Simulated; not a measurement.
**CH3ClFIn (SMILES [CH3][In]([F])[Cl]) at HSE06/def2-SVP (core potential)**

What is the vertical ionisation energy of CH3ClFIn at HSE06/def2-SVP (core potential)? 

The results are computed with an electronic-structure code.

118 further runs of the same task are left out: 1 that didn't finish, 117 set aside as unsound or not needed. Runs told in other sessions of the task aren't counted.

**1. The molecule**

CH3ClFIn has 7 atoms, charge 0, and is taken as a singlet. As SMILES, `[CH3][In]([F])[Cl]`. Geometry: relaxed at PBE0-D4/def2-TZVP.

Bond lengths: C1–In2 2.122 Å, In2–F3 1.947 Å, In2–Cl4 2.316 Å, C1–H5 1.089 Å, C1–H6 1.090 Å, C1–H7 1.088 Å. Angles: C1–In2–F3 121.8°, C1–In2–Cl4 129.4°, F3–In2–Cl4 108.8°, In2–C1–H5 109.1°, In2–C1–H6 108.9°, In2–C1–H7 109.1°, H5–C1–H6 109.2°, H5–C1–H7 110.4°, H6–C1–H7 110.2°.

**2. The energy at HSE06/def2-SVP (core potential)**

job.yaml

```yaml
crystal:
  periodic: [false, false, false]
  atoms:
    - {symbol: C, position_ang: [-0.390800, 0.951400, 0.427300]}
    - {symbol: In, position_ang: [0.391000, -0.846100, -0.384300]}
    - {symbol: F, position_ang: [2.306000, -1.125500, -0.600500]}
    - {symbol: Cl, position_ang: [-0.728400, -2.728700, -1.135500]}
    - {symbol: H, position_ang: [-1.112900, 1.373000, -0.270800]}
    - {symbol: H, position_ang: [-0.891300, 0.725700, 1.368500]}
    - {symbol: H, position_ang: [0.426300, 1.650400, 0.595200]}
basis:
  gaussian:
    orbitals: def2-SVP
hamiltonian:
  xc: hse06
accuracy: high
output:
  orbitals: {seedname: orbitals}
```

Run with:

```
$ dft run job.yaml --threads 1 --pin off --max-ram 3480MiB --events-out events.jsonl --progress --plain --runs-dir runs
```

The program printed:

```text
Warning: RAYON_NUM_THREADS=1 ignored (pool sized by the plan → 1); use --threads N
Functional definition: HSE06
  name "HSE06"
  parameter a = 0.25
  parameter omega = 0.11/bohr
  exchange = pbe_x - a*pbe_x_sr(omega) + a*exact_x_sr(omega)
  correlation = pbe_c
1981 factors; integrals over basis functions are off by at most 3.3e-9 eV
99 factors; integrals over basis functions are off by at most 1.2e-9 eV
mean field evaluation 1: about -21478.2598 eV, gradient 5.9e1 eV
mean field evaluation 2: about -21462.9282 eV, gradient 1.1e2 eV
mean field evaluation 4: about -21485.8283 eV, gradient 5.5e0 eV
mean field evaluation 8: about -21486.0022 eV, gradient 4.9e-1 eV
mean field evaluation 16: about -21486.0028 eV, gradient 1.3e-5 eV
mean field -21486.00283646 eV, -789.5960405041 hartree, gradient 9.2e-9 eV, S^2 0.000000; 0 other end points of the search recorded, 0 dependent functions left out
reference -21486.00284109 eV, -789.5960406742 hartree; 28, 28 occupied and 59, 59 virtual orbitals, 1981 factors
Total energy: -21486.00284109 eV, -789.5960406742 hartree
```

Wall time 8.1 s (1 thread of Arm Neoverse V2, shared host); peak memory 0.32 GiB.

**3. The doublet cation, same level**

run.yaml

```yaml
basis:
  gaussian: {orbitals: def2-SVP}
crystal:
  periodic: [false, false, false]
  atoms:
    - {symbol: C, position_ang: [-0.390800, 0.951400, 0.427300]}
    - {symbol: In, position_ang: [0.391000, -0.846100, -0.384300]}
    - {symbol: F, position_ang: [2.306000, -1.125500, -0.600500]}
    - {symbol: Cl, position_ang: [-0.728400, -2.728700, -1.135500]}
    - {symbol: H, position_ang: [-1.112900, 1.373000, -0.270800]}
    - {symbol: H, position_ang: [-0.891300, 0.725700, 1.368500]}
    - {symbol: H, position_ang: [0.426300, 1.650400, 0.595200]}
hamiltonian: {xc: hse06}
output: {orbitals: {seedname: orbitals}}
total_charge: 1
magnetization: {spin_polarized: true, initial_magnetization: 1}
accuracy: high
```

Run with:

```
$ dft run run.yaml --threads 1 --pin off --max-ram 3480MiB --events-out events.jsonl --progress --plain --runs-dir runs
```

The program printed:

```text
Warning: RAYON_NUM_THREADS=1 ignored (pool sized by the plan → 1); use --threads N
[... 6 set-up lines as earlier in the session ...]
1981 factors; integrals over basis functions are off by at most 3.3e-9 eV
99 factors; integrals over basis functions are off by at most 1.2e-9 eV
mean field evaluation 1: about -21458.7237 eV, gradient 6.1e1 eV
mean field evaluation 2: about -21285.4875 eV, gradient 1.8e2 eV
mean field evaluation 4: about -21470.0824 eV, gradient 2.7e1 eV
mean field evaluation 8: about -21475.1195 eV, gradient 1.0e0 eV
mean field evaluation 16: about -21475.2372 eV, gradient 2.0e-2 eV
mean field evaluation 32: about -21475.2372 eV, gradient 1.0e-5 eV
mean field evaluation 64: about -21474.5496 eV, gradient 2.3e0 eV
mean field -21475.23719792 eV, -789.2004105851 hartree, gradient 8.0e-8 eV, S^2 0.762889; 8 other end points of the search recorded, 0 dependent functions left out
reference -21475.23720270 eV, -789.2004107605 hartree; 28, 27 occupied and 59, 60 virtual orbitals, 1981 factors
Total energy: -21475.23720270 eV, -789.2004107605 hartree
```

It took 33 s on 1 thread of Arm Neoverse V2, shared host; peak memory 0.48 GiB.

**4. Results**

At HSE06/def2-SVP (core potential):

```
                                          quantity          value
                    singlet CH3ClFIn: total energy  -789.59604 Eh
                     singlet CH3ClFIn: HOMO energy       -8.18 eV
                     singlet CH3ClFIn: LUMO energy       -1.79 eV
                   singlet CH3ClFIn: HOMO–LUMO gap        6.39 eV
                      doublet cation: total energy  -789.20041 Eh
doublet cation: HOMO energy (highest over α and β)      -14.44 eV
 doublet cation: LUMO energy (lowest over α and β)      -13.29 eV
                              doublet cation: ⟨S²⟩          0.763
vertical ionisation energy (to the doublet cation)      10.766 eV
```

In words: The vertical ionisation energy comes to 10.77 eV (248 kcal/mol). −ε(HOMO) before ionisation, 8.18 eV, is 2.59 eV below this ionisation energy.
